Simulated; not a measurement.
Predict the output of the script below (Python API).

`c2h7alsn.xyz`
```text
11

C    -1.58870    1.65060   -0.19210
Al   -0.29570    0.25370    0.08270
C     0.65550   -1.03440    1.14870
Sn    1.70680   -1.45540   -0.70790
H    -1.12770    2.59640   -0.60710
H    -2.13750    1.94670    0.75660
H    -2.36600    1.35490   -0.93620
H     0.10780   -1.85490    1.54120
H     1.37560   -0.56520    1.95170
H     2.93670   -0.42180   -1.21220
H     0.79870   -2.52760   -1.80490
```

`c2h7alsn_disp.py`:
```python
"""Size of D3 and D4 in C2H7AlSn."""

import warnings

import dft

warnings.simplefilter("ignore", dft.DeckWarning)

system = dft.Crystal.molecule_from_extxyz("c2h7alsn.xyz")

setup = system.calculation().basis(gaussian="def2-SVP")
for name in ["revpbe", "r2scan"]:
    for correction in ("d3bj", "d4"):
        report = setup.functional(name, dispersion=correction).run(threads=1).report
        print(f"{name:8s} {correction:5s} total {report['free_energy_ev']:.5f} eV, of which dispersion {1000 * report['dispersion']['energy']['ev']:.2f} meV")
```

```console
$ python c2h7alsn_disp.py
revpbe   d3bj  total -14610.03127 eV, of which dispersion -498.78 meV
revpbe   d4    total -14610.10793 eV, of which dispersion -575.44 meV
r2scan   d3bj  total -14610.39411 eV, of which dispersion -61.48 meV
r2scan   d4    total -14610.38458 eV, of which dispersion -51.95 meV
```

What to keep in mind:
- Total energies depend on the basis set; only differences at equal settings carry meaning.
- The geometry is a force-field or estimated start, not a minimum of this method, and the basis set is short of its limit. D4 holds the three-body term, and d3bj doesn't.
- def2 sets replace the cores of elements past krypton by effective core potentials.
- A dispersion term here runs with damping parameters fitted for another variant or functional.
- The script silences the warnings on its input, which a real study should read.
- Run time: 16 s on 1 thread of Arm Neoverse V2 (shared host), peak memory 0.22 GiB.
